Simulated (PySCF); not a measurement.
# KSi⁺ at other levels of theory, part 2 of 3

PySCF 2.14.0; each run moves one setting of the base script, with the edits that it forces.

## Step 4: Geometry optimisation

Run 2 changes step after the SCF: mp2 → optimize.

File input.py:

```python
from pyscf import gto, scf
from pyscf.geomopt.geometric_solver import optimize

mol = gto.M(
    atom='K 0 0 0; Si 0 0 2.844',
    basis='crenbl',
    ecp={'K': 'crenbl', 'Si': 'crenbl'},
    charge=1,
    spin=0,
    verbose=4,
)
mf = scf.UHF(mol)
mf.kernel()
mol_eq = optimize(mf, maxsteps=30)
print('optimised geometry (angstrom)')
print(mol_eq.tostring('raw'))
print('orbital energies (hartree):', [e[max(0, n-3):n+3].round(4) for e, n in zip(mf.mo_energy, mol.nelec)])
```

Launch:

```
OMP_NUM_THREADS=1 python input.py
```

Log:

```text
PySCF version 2.14.0

[INPUT] verbose = 4
[INPUT] num. atoms = 2
[INPUT] num. electrons = 12
[INPUT] charge = 1
[INPUT] spin (= nelec alpha-beta = 2S) = 0
[INPUT] symmetry False subgroup None
[INPUT] Mole.unit = angstrom
[INPUT] Symbol           X                Y                Z      unit          X                Y                Z       unit  Magmom
[INPUT]  1 K      0.000000000000   0.000000000000   0.000000000000 AA    0.000000000000   0.000000000000   0.000000000000 Bohr   0.0
[INPUT]  2 Si     0.000000000000   0.000000000000   2.844000000000 AA    0.000000000000   0.000000000000   5.374381098263 Bohr   0.0

nuclear repulsion = 6.6984457078481
number of shells = 17
number of NR pGTOs = 33
number of NR cGTOs = 33
basis = crenbl
ecp = {'K': 'crenbl', 'Si': 'crenbl'}

******** <class 'pyscf.scf.uhf.UHF'> ********
method = UHF
initial guess = minao
damping factor = 0
level_shift factor = 0
DIIS = <class 'pyscf.scf.diis.CDIIS'>
diis_start_cycle = 1
diis_space = 8
diis_damp = 0
SCF conv_tol = 1e-09
SCF conv_tol_grad = None
SCF max_cycles = 50
direct_scf = True
direct_scf_tol = 1e-13
number electrons alpha = 6  beta = 6
Set gradient conv threshold to 3.16228e-05
init E= 0.719435392991273
[... the frontier-level lines of each cycle are left out ...]
cycle= 1 E= -31.2402608839095  delta_E=  -32  |g|= 0.847  |ddm|= 2.68
cycle= 2 E= -31.3564188527369  delta_E= -0.116  |g|= 0.0495  |ddm|= 0.747
cycle= 3 E= -31.3604373669404  delta_E= -0.00402  |g|= 0.0144  |ddm|= 0.144
cycle= 4 E= -31.361031264036  delta_E= -0.000594  |g|= 0.00468  |ddm|= 0.0575
cycle= 5 E= -31.3611218922608  delta_E= -9.06e-05  |g|= 0.000946  |ddm|= 0.0272
cycle= 6 E= -31.3611252806843  delta_E= -3.39e-06  |g|= 0.000107  |ddm|= 0.00679
cycle= 7 E= -31.3611253058635  delta_E= -2.52e-08  |g|= 1.52e-05  |ddm|= 0.000778
cycle= 8 E= -31.3611253063627  delta_E= -4.99e-10  |g|= 2.46e-06  |ddm|= 0.00012
Extra cycle  E= -31.361125306376  delta_E= -1.34e-11  |g|= 1.05e-06  |ddm|= 1.43e-05
converged SCF energy = -31.361125306376  <S^2> = 4.8428817e-11  2S+1 = 1
Create scanner for <class 'pyscf.grad.uhf.Gradients'>
Create scanner for <class 'pyscf.scf.uhf.UHF'>
input.py

Current date and time:

#|     Arguments passed to driver run_optimizer():      |#
logIni                    <dir>
maxiter                   30
----------------------------------------------------------
Custom engine selected.
Bonds will be generated from interatomic distances less than 1.20 times sum of covalent radii
6 internal coordinates being used (instead of 6 Cartesians)
Internal coordinate system (atoms numbered from 1):
Distance 1-2
Translation-X 1-2
Translation-Y 1-2
Translation-Z 1-2
Rotation-A 1-2
Rotation-B 1-2
Rotation-C 1-2
> ===== Optimization Info: ====
> Job type: Energy minimization
> Maximum number of optimization cycles: 30
> Initial / maximum trust radius (Angstrom): 0.100 / 0.300
> Convergence Criteria:
> Will converge when all 5 criteria are reached:
>  |Delta-E| < 1.00e-06
>  RMS-Grad  < 3.00e-04
>  Max-Grad  < 4.50e-04
>  RMS-Disp  < 1.20e-03
>  Max-Disp  < 1.80e-03
> === End Optimization Info ===

Geometry optimization cycle 1
Cartesian coordinates (Angstrom)
 Atom        New coordinates             dX        dY        dZ
   K   0.000000   0.000000   0.000000    0.000000  0.000000  0.000000
  Si   0.000000   0.000000   2.844000    0.000000  0.000000  0.000000

WARN: Mole.unit (angstrom) is changed to Bohr

New geometry
   1 K      0.000000000000   0.000000000000   0.000000000000 AA    0.000000000000   0.000000000000   0.000000000000 Bohr
   2 Si     0.000000000000   0.000000000000   2.844000000000 AA    0.000000000000   0.000000000000   5.374381098263 Bohr

******** <class 'pyscf.scf.hf.UHF_Scanner'> ********
method = UHF_Scanner
initial guess = minao
damping factor = 0
level_shift factor = 0
DIIS = <class 'pyscf.scf.diis.CDIIS'>
diis_start_cycle = 1
diis_space = 8
diis_damp = 0
SCF conv_tol = 1e-09
SCF conv_tol_grad = None
SCF max_cycles = 50
direct_scf = True
direct_scf_tol = 1e-13
number electrons alpha = 6  beta = 6
Set gradient conv threshold to 3.16228e-05
init E= -31.361125306376
cycle= 1 E= -31.3611253063792  delta_E= -3.14e-12  |g|= 5.76e-07  |ddm|= 5.37e-06
Extra cycle  E= -31.3611253063802  delta_E= -1e-12  |g|= 3.51e-07  |ddm|= 2.56e-06
converged SCF energy = -31.3611253063802  <S^2> = 8.6224361e-12  2S+1 = 1

******** <class 'pyscf.grad.rhf.Gradients_Scanner'> for <class 'pyscf.scf.hf.UHF_Scanner'> ********
unit = Eh/Bohr
--------------- UHF_Scanner gradients ---------------
         x                y                z
0 K    -0.0000000000     0.0000000000     0.0626286567
1 Si     0.0000000000    -0.0000000000    -0.0626286567
----------------------------------------------
cycle 1: E = -31.3611253064  dE = -31.3611  norm(grad) = 0.0885703
Step    0 : Gradient = 6.263e-02/6.263e-02 (rms/max) Energy = -31.3611253064
Hessian Eigenvalues: 4.79723e-02 5.00000e-02 5.00000e-02 ... 5.00000e-02 5.00000e-02 5.00000e-02

Geometry optimization cycle 2
Cartesian coordinates (Angstrom)
 Atom        New coordinates             dX        dY        dZ
   K   0.000000  -0.000000  -0.100000    0.000000 -0.000000 -0.100000
  Si  -0.000000   0.000000   2.944000   -0.000000  0.000000  0.100000
New geometry
   1 K      0.000000000000  -0.000000000000  -0.100000000003 AA    0.000000000000  -0.000000000000  -0.188972612463 Bohr
   2 Si    -0.000000000000   0.000000000000   2.944000000003 AA   -0.000000000000   0.000000000000   5.563353710726 Bohr

******** <class 'pyscf.scf.hf.UHF_Scanner'> ********
method = UHF_Scanner
initial guess = minao
damping factor = 0
level_shift factor = 0
DIIS = <class 'pyscf.scf.diis.CDIIS'>
diis_start_cycle = 1
diis_space = 8
diis_damp = 0
SCF conv_tol = 1e-09
SCF conv_tol_grad = None
SCF max_cycles = 50
direct_scf = True
direct_scf_tol = 1e-13
number electrons alpha = 6  beta = 6
Set gradient conv threshold to 3.16228e-05
init E= -31.4010082365296
cycle= 1 E= -31.3794864638423  delta_E= 0.0215  |g|= 0.00788  |ddm|= 0.0745
cycle= 2 E= -31.3795272277558  delta_E= -4.08e-05  |g|= 0.00166  |ddm|= 0.0159
cycle= 3 E= -31.3795299349863  delta_E= -2.71e-06  |g|= 0.000469  |ddm|= 0.00451
cycle= 4 E= -31.3795304499706  delta_E= -5.15e-07  |g|= 9.6e-05  |ddm|= 0.00264
cycle= 5 E= -31.3795304806796  delta_E= -3.07e-08  |g|= 1.3e-05  |ddm|= 0.000667
cycle= 6 E= -31.3795304813257  delta_E= -6.46e-10  |g|= 1.6e-06  |ddm|= 7.45e-05
Extra cycle  E= -31.3795304813356  delta_E= -9.93e-12  |g|= 6.3e-07  |ddm|= 7.41e-06
converged SCF energy = -31.3795304813356  <S^2> = -1.7763568e-15  2S+1 = 1

******** <class 'pyscf.grad.rhf.Gradients_Scanner'> for <class 'pyscf.scf.hf.UHF_Scanner'> ********
unit = Eh/Bohr
--------------- UHF_Scanner gradients ---------------
         x                y                z
0 K    -0.0000000000     0.0000000000     0.0366914890
1 Si     0.0000000000    -0.0000000000    -0.0366914890
----------------------------------------------
cycle 2: E = -31.3795304813  dE = -0.0184052  norm(grad) = 0.0518896
Step    1 : Displace = 1.000e-01/1.000e-01 (rms/max) Trust = 1.000e-01 (=) Grad = 3.669e-02/3.669e-02 (rms/max) E (change) = -31.3795304813 (-1.841e-02) Quality = 0.909
Hessian Eigenvalues: 5.00000e-02 5.00000e-02 5.00000e-02 ... 5.00000e-02 5.00000e-02 6.86268e-02

Geometry optimization cycle 3
Cartesian coordinates (Angstrom)
 Atom        New coordinates             dX        dY        dZ
   K   0.000000  -0.000000  -0.241463   -0.000000 -0.000000 -0.141463
  Si  -0.000000   0.000000   3.085463    0.000000  0.000000  0.141463
New geometry
   1 K      0.000000000000  -0.000000000000  -0.241462974472 AA    0.000000000000  -0.000000000000  -0.456298890975 Bohr
   2 Si    -0.000000000000   0.000000000000   3.085462974472 AA   -0.000000000000   0.000000000000   5.830679989237 Bohr

******** <class 'pyscf.scf.hf.UHF_Scanner'> ********
method = UHF_Scanner
initial guess = minao
damping factor = 0
level_shift factor = 0
DIIS = <class 'pyscf.scf.diis.CDIIS'>
diis_start_cycle = 1
diis_space = 8
diis_damp = 0
SCF conv_tol = 1e-09
SCF conv_tol_grad = None
SCF max_cycles = 50
direct_scf = True
direct_scf_tol = 1e-13
number electrons alpha = 6  beta = 6
Set gradient conv threshold to 3.16228e-05
init E= -31.4114423629726
cycle= 1 E= -31.3927586420214  delta_E= 0.0187  |g|= 0.0074  |ddm|= 0.0757
cycle= 2 E= -31.3927937942729  delta_E= -3.52e-05  |g|= 0.00158  |ddm|= 0.0135
cycle= 3 E= -31.3927964153459  delta_E= -2.62e-06  |g|= 0.00046  |ddm|= 0.00409
cycle= 4 E= -31.3927969386054  delta_E= -5.23e-07  |g|= 9.02e-05  |ddm|= 0.00249
cycle= 5 E= -31.392796966865  delta_E= -2.83e-08  |g|= 1.14e-05  |ddm|= 0.000607
cycle= 6 E= -31.3927969673259  delta_E= -4.61e-10  |g|= 1.08e-06  |ddm|= 6.38e-05
Extra cycle  E= -31.3927969673299  delta_E= -4.02e-12  |g|= 3.83e-07  |ddm|= 4.11e-06
converged SCF energy = -31.3927969673299  <S^2> = -8.8817842e-15  2S+1 = 1

******** <class 'pyscf.grad.rhf.Gradients_Scanner'> for <class 'pyscf.scf.hf.UHF_Scanner'> ********
unit = Eh/Bohr
--------------- UHF_Scanner gradients ---------------
         x                y                z
0 K     0.0000000000     0.0000000000     0.0152306284
1 Si    -0.0000000000    -0.0000000000    -0.0152306284
----------------------------------------------
cycle 3: E = -31.3927969673  dE = -0.0132665  norm(grad) = 0.0215394
Step    2 : Displace = 1.415e-01/1.415e-01 (rms/max) Trust = 1.414e-01 (+) Grad = 1.523e-02/1.523e-02 (rms/max) E (change) = -31.3927969673 (-1.327e-02) Quality = 1.353
Hessian Eigenvalues: 4.01398e-02 5.00000e-02 5.00000e-02 ... 5.00000e-02 5.00000e-02 5.00000e-02

Geometry optimization cycle 4
Cartesian coordinates (Angstrom)
 Atom        New coordinates             dX        dY        dZ
   K  -0.000000  -0.000000  -0.341858   -0.000000 -0.000000 -0.100395
  Si   0.000000   0.000000   3.185858    0.000000  0.000000  0.100395
New geometry
[... 30 lines left out ...]
unit = Eh/Bohr
--------------- UHF_Scanner gradients ---------------
         x                y                z
0 K    -0.0000000000     0.0000000000     0.0066262057
1 Si     0.0000000000    -0.0000000000    -0.0066262057
----------------------------------------------
cycle 4: E = -31.3968139784  dE = -0.00401701  norm(grad) = 0.00937087
Step    3 : Displace = 1.004e-01/1.004e-01 (rms/max) Trust = 2.000e-01 (+) Grad = 6.626e-03/6.626e-03 (rms/max) E (change) = -31.3968139784 (-4.017e-03) Quality = 1.390
Hessian Eigenvalues: 2.26767e-02 5.00000e-02 5.00000e-02 ... 5.00000e-02 5.00000e-02 5.00000e-02

Geometry optimization cycle 5
Cartesian coordinates (Angstrom)
 Atom        New coordinates             dX        dY        dZ
   K   0.000000  -0.000000  -0.419172    0.000000 -0.000000 -0.077314
  Si  -0.000000   0.000000   3.263172   -0.000000  0.000000  0.077314
New geometry
   1 K      0.000000000000  -0.000000000000  -0.419172029410 AA    0.000000000000  -0.000000000000  -0.792120334663 Bohr
   2 Si    -0.000000000000   0.000000000000   3.263172029408 AA   -0.000000000000   0.000000000000   6.166501432923 Bohr

******** <class 'pyscf.scf.hf.UHF_Scanner'> ********
method = UHF_Scanner
initial guess = minao
damping factor = 0
level_shift factor = 0
DIIS = <class 'pyscf.scf.diis.CDIIS'>
diis_start_cycle = 1
diis_space = 8
diis_damp = 0
SCF conv_tol = 1e-09
SCF conv_tol_grad = None
SCF max_cycles = 50
direct_scf = True
direct_scf_tol = 1e-13
number electrons alpha = 6  beta = 6
Set gradient conv threshold to 3.16228e-05
init E= -31.3981611403748
cycle= 1 E= -31.3980817660947  delta_E= 7.94e-05  |g|= 0.00177  |ddm|= 0.0251
cycle= 2 E= -31.3980840360343  delta_E= -2.27e-06  |g|= 0.000353  |ddm|= 0.00267
cycle= 3 E= -31.3980841749532  delta_E= -1.39e-07  |g|= 9.45e-05  |ddm|= 0.000723
cycle= 4 E= -31.3980841952079  delta_E= -2.03e-08  |g|= 2.08e-05  |ddm|= 0.000362
cycle= 5 E= -31.3980841967977  delta_E= -1.59e-09  |g|= 3.43e-06  |ddm|= 0.00013
cycle= 6 E= -31.3980841968421  delta_E= -4.44e-11  |g|= 3.16e-07  |ddm|= 2.31e-05
Extra cycle  E= -31.3980841968423  delta_E= -1.71e-13  |g|= 1.06e-07  |ddm|= 1e-06
converged SCF energy = -31.3980841968423  <S^2> = -1.4210855e-14  2S+1 = 1

******** <class 'pyscf.grad.rhf.Gradients_Scanner'> for <class 'pyscf.scf.hf.UHF_Scanner'> ********
unit = Eh/Bohr
--------------- UHF_Scanner gradients ---------------
         x                y                z
0 K    -0.0000000000     0.0000000000     0.0023430458
1 Si     0.0000000000    -0.0000000000    -0.0023430458
----------------------------------------------
cycle 5: E = -31.3980841968  dE = -0.00127022  norm(grad) = 0.00331357
Step    4 : Displace = 7.731e-02/7.731e-02 (rms/max) Trust = 2.828e-01 (+) Grad = 2.343e-03/2.343e-03 (rms/max) E (change) = -31.3980841968 (-1.270e-03) Quality = 1.312
Hessian Eigenvalues: 1.46581e-02 5.00000e-02 5.00000e-02 ... 5.00000e-02 5.00000e-02 5.00000e-02

Geometry optimization cycle 6
Cartesian coordinates (Angstrom)
 Atom        New coordinates             dX        dY        dZ
   K   0.000000  -0.000000  -0.461465    0.000000 -0.000000 -0.042293
  Si  -0.000000   0.000000   3.305465   -0.000000  0.000000  0.042293
New geometry
   1 K      0.000000000000  -0.000000000000  -0.461465482841 AA    0.000000000000  -0.000000000000  -0.872043378510 Bohr
   2 Si    -0.000000000000   0.000000000000   3.305465482839 AA   -0.000000000000   0.000000000000   6.246424476768 Bohr

******** <class 'pyscf.scf.hf.UHF_Scanner'> ********
method = UHF_Scanner
initial guess = minao
damping factor = 0
level_shift factor = 0
DIIS = <class 'pyscf.scf.diis.CDIIS'>
diis_start_cycle = 1
diis_space = 8
diis_damp = 0
SCF conv_tol = 1e-09
SCF conv_tol_grad = None
SCF max_cycles = 50
direct_scf = True
direct_scf_tol = 1e-13
number electrons alpha = 6  beta = 6
Set gradient conv threshold to 3.16228e-05
init E= -31.3974576421881
cycle= 1 E= -31.3983156540997  delta_E= -0.000858  |g|= 0.00079  |ddm|= 0.0123
cycle= 2 E= -31.3983161665408  delta_E= -5.12e-07  |g|= 0.000149  |ddm|= 0.0015
cycle= 3 E= -31.3983161911164  delta_E= -2.46e-08  |g|= 3.65e-05  |ddm|= 0.000323
cycle= 4 E= -31.398316193741  delta_E= -2.62e-09  |g|= 7.91e-06  |ddm|= 0.00012
cycle= 5 E= -31.3983161939601  delta_E= -2.19e-10  |g|= 1.49e-06  |ddm|= 4.42e-05
Extra cycle  E= -31.3983161939677  delta_E= -7.6e-12  |g|= 6.41e-07  |ddm|= 6.59e-06
converged SCF energy = -31.3983161939677  <S^2> = -1.2434498e-14  2S+1 = 1

******** <class 'pyscf.grad.rhf.Gradients_Scanner'> for <class 'pyscf.scf.hf.UHF_Scanner'> ********
unit = Eh/Bohr
--------------- UHF_Scanner gradients ---------------
         x                y                z
0 K    -0.0000000000    -0.0000000000     0.0006230200
1 Si     0.0000000000     0.0000000000    -0.0006230200
----------------------------------------------
cycle 6: E = -31.398316194  dE = -0.000231997  norm(grad) = 0.000881083
Step    5 : Displace = 4.229e-02/4.229e-02 (rms/max) Trust = 3.000e-01 (+) Grad = 6.230e-04/6.230e-04 (rms/max) E (change) = -31.3983161940 (-2.320e-04) Quality = 1.239
Hessian Eigenvalues: 1.07605e-02 5.00000e-02 5.00000e-02 ... 5.00000e-02 5.00000e-02 5.00000e-02

Geometry optimization cycle 7
Cartesian coordinates (Angstrom)
 Atom        New coordinates             dX        dY        dZ
   K   0.000000  -0.000000  -0.476785    0.000000 -0.000000 -0.015319
  Si  -0.000000   0.000000   3.320785   -0.000000  0.000000  0.015319
New geometry
   1 K      0.000000000000  -0.000000000000  -0.476784827907 AA    0.000000000000  -0.000000000000  -0.900992745091 Bohr
   2 Si    -0.000000000000   0.000000000000   3.320784827904 AA   -0.000000000000   0.000000000000   6.275373843350 Bohr

******** <class 'pyscf.scf.hf.UHF_Scanner'> ********
method = UHF_Scanner
initial guess = minao
damping factor = 0
level_shift factor = 0
DIIS = <class 'pyscf.scf.diis.CDIIS'>
diis_start_cycle = 1
diis_space = 8
diis_damp = 0
SCF conv_tol = 1e-09
SCF conv_tol_grad = None
SCF max_cycles = 50
direct_scf = True
direct_scf_tol = 1e-13
number electrons alpha = 6  beta = 6
Set gradient conv threshold to 3.16228e-05
init E= -31.3978861619913
cycle= 1 E= -31.3983365288046  delta_E= -0.00045  |g|= 0.000263  |ddm|= 0.00423
cycle= 2 E= -31.3983365899207  delta_E= -6.11e-08  |g|= 4.79e-05  |ddm|= 0.000584
cycle= 3 E= -31.398336592508  delta_E= -2.59e-09  |g|= 1.12e-05  |ddm|= 0.000121
cycle= 4 E= -31.3983365927293  delta_E= -2.21e-10  |g|= 2.33e-06  |ddm|= 3.63e-05
Extra cycle  E= -31.3983365927445  delta_E= -1.52e-11  |g|= 8.91e-07  |ddm|= 9.03e-06
converged SCF energy = -31.3983365927445  <S^2> = -7.1054274e-15  2S+1 = 1

******** <class 'pyscf.grad.rhf.Gradients_Scanner'> for <class 'pyscf.scf.hf.UHF_Scanner'> ********
unit = Eh/Bohr
--------------- UHF_Scanner gradients ---------------
         x                y                z
0 K    -0.0000000000     0.0000000000     0.0000889180
1 Si     0.0000000000    -0.0000000000    -0.0000889180
----------------------------------------------
cycle 7: E = -31.3983365927  dE = -2.03988e-05  norm(grad) = 0.000125749
Step    6 : Displace = 1.532e-02/1.532e-02 (rms/max) Trust = 3.000e-01 (=) Grad = 8.892e-05/8.892e-05 (rms/max) E (change) = -31.3983365927 (-2.040e-05) Quality = 1.131
Hessian Eigenvalues: 9.22476e-03 5.00000e-02 5.00000e-02 ... 5.00000e-02 5.00000e-02 5.00000e-02

Geometry optimization cycle 8
Cartesian coordinates (Angstrom)
 Atom        New coordinates             dX        dY        dZ
   K   0.000000  -0.000000  -0.479335    0.000000 -0.000000 -0.002550
  Si  -0.000000   0.000000   3.323335   -0.000000  0.000000  0.002550
New geometry
   1 K      0.000000000000  -0.000000000000  -0.479335212168 AA    0.000000000000  -0.000000000000  -0.905812272858 Bohr
   2 Si    -0.000000000000   0.000000000000   3.323335212167 AA   -0.000000000000   0.000000000000   6.280193371119 Bohr

******** <class 'pyscf.scf.hf.UHF_Scanner'> ********
method = UHF_Scanner
initial guess = minao
damping factor = 0
level_shift factor = 0
DIIS = <class 'pyscf.scf.diis.CDIIS'>
diis_start_cycle = 1
diis_space = 8
diis_damp = 0
SCF conv_tol = 1e-09
SCF conv_tol_grad = None
SCF max_cycles = 50
direct_scf = True
direct_scf_tol = 1e-13
number electrons alpha = 6  beta = 6
Set gradient conv threshold to 3.16228e-05
init E= -31.3982542497863
cycle= 1 E= -31.398337038966  delta_E= -8.28e-05  |g|= 4.28e-05  |ddm|= 0.000694
cycle= 2 E= -31.3983370406325  delta_E= -1.67e-09  |g|= 7.74e-06  |ddm|= 9.94e-05
cycle= 3 E= -31.3983370407024  delta_E= -6.99e-11  |g|= 1.79e-06  |ddm|= 2.08e-05
Extra cycle  E= -31.3983370407076  delta_E= -5.25e-12  |g|= 5.48e-07  |ddm|= 5.07e-06
converged SCF energy = -31.3983370407076  <S^2> = 3.7303494e-14  2S+1 = 1

******** <class 'pyscf.grad.rhf.Gradients_Scanner'> for <class 'pyscf.scf.hf.UHF_Scanner'> ********
unit = Eh/Bohr
--------------- UHF_Scanner gradients ---------------
         x                y                z
0 K    -0.0000000000     0.0000000000     0.0000041991
1 Si     0.0000000000    -0.0000000000    -0.0000041991
----------------------------------------------
cycle 8: E = -31.3983370407  dE = -4.47963e-07  norm(grad) = 5.93846e-06
Step    7 : Displace = 2.550e-03/2.550e-03 (rms/max) Trust = 3.000e-01 (=) Grad = 4.199e-06/4.199e-06 (rms/max) E (change) = -31.3983370407 (-4.480e-07) Quality = 1.045
Hessian Eigenvalues: 8.78913e-03 5.00000e-02 5.00000e-02 ... 5.00000e-02 5.00000e-02 5.00000e-02

Geometry optimization cycle 9
Cartesian coordinates (Angstrom)
 Atom        New coordinates             dX        dY        dZ
   K   0.000000  -0.000000  -0.479462    0.000000 -0.000000 -0.000126
  Si  -0.000000   0.000000   3.323462   -0.000000  0.000000  0.000126
New geometry
   1 K      0.000000000000  -0.000000000000  -0.479461623116 AA    0.000000000000  -0.000000000000  -0.906051154929 Bohr
   2 Si    -0.000000000000   0.000000000000   3.323461623116 AA   -0.000000000000   0.000000000000   6.280432253191 Bohr

******** <class 'pyscf.scf.hf.UHF_Scanner'> ********
method = UHF_Scanner
initial guess = minao
damping factor = 0
level_shift factor = 0
DIIS = <class 'pyscf.scf.diis.CDIIS'>
diis_start_cycle = 1
diis_space = 8
diis_damp = 0
SCF conv_tol = 1e-09
SCF conv_tol_grad = None
SCF max_cycles = 50
direct_scf = True
direct_scf_tol = 1e-13
number electrons alpha = 6  beta = 6
Set gradient conv threshold to 3.16228e-05
init E= -31.3983328734626
cycle= 1 E= -31.3983370417204  delta_E= -4.17e-06  |g|= 2.18e-06  |ddm|= 3.42e-05
cycle= 2 E= -31.3983370417251  delta_E= -4.72e-12  |g|= 4.24e-07  |ddm|= 4.97e-06
Extra cycle  E= -31.3983370417253  delta_E= -2.56e-13  |g|= 1.17e-07  |ddm|= 1.1e-06
converged SCF energy = -31.3983370417253  <S^2> = 1.7585933e-13  2S+1 = 1

******** <class 'pyscf.grad.rhf.Gradients_Scanner'> for <class 'pyscf.scf.hf.UHF_Scanner'> ********
unit = Eh/Bohr
--------------- UHF_Scanner gradients ---------------
         x                y                z
0 K     0.0000000000    -0.0000000000     0.0000000412
1 Si    -0.0000000000     0.0000000000    -0.0000000412
----------------------------------------------
cycle 9: E = -31.3983370417  dE = -1.01769e-09  norm(grad) = 5.82259e-08
Step    8 : Displace = 1.264e-04/1.264e-04 (rms/max) Trust = 3.000e-01 (=) Grad = 4.117e-08/4.117e-08 (rms/max) E (change) = -31.3983370417 (-1.018e-09) Quality = 1.015
Hessian Eigenvalues: 8.78913e-03 5.00000e-02 5.00000e-02 ... 5.00000e-02 5.00000e-02 5.00000e-02
Converged! =D

    #| If this code has benefited your research, please support us by citing: |#
    #| Wang, L.-P.; Song, C.C. (2016) "Geometry optimization made simple with |#
    #| translation and rotation coordinates", J. Chem, Phys. 144, 214108.     |#
    #|                                     |#
optimised geometry (angstrom)
K           0.00000000       -0.00000000       -0.47946162
Si         -0.00000000        0.00000000        3.32346162
orbital energies (hartree): [array([-1.1395, -0.7294, -0.4126, -0.1608, -0.1608, -0.1241]), array([-1.1395, -0.7294, -0.4126, -0.1608, -0.1608, -0.1241])]
```

Run time: 3.2 s. Hardware: 1 thread of AMD EPYC 7R13, shared host.

Outcome: at the starting geometry E(SCF) = -31.361125 Eh (no change), 8 cycles, optimised bond 3.803 Å in 9 steps (a long, weak bond or none); the optimisation lowers the energy by 1.013 eV.

The steps of the relaxation:

| step | energy from step 1 (hartree) |
| --- | --- |
| 1 | 0.000000 |
| 2 | -0.018405 |
| 3 | -0.031672 |
| 4 | -0.035689 |
| 5 | -0.036959 |
| 6 | -0.037191 |
| 7 | -0.037211 |
| 8 | -0.037212 |
| 9 | -0.037212 |

The bond:

| bond | before (Å) | after (Å) | change (Å) |
| --- | --- | --- | --- |
| K1–Si2 | 2.844 | 3.803 | +0.959 |

(Part 2 of 3 ends here.)
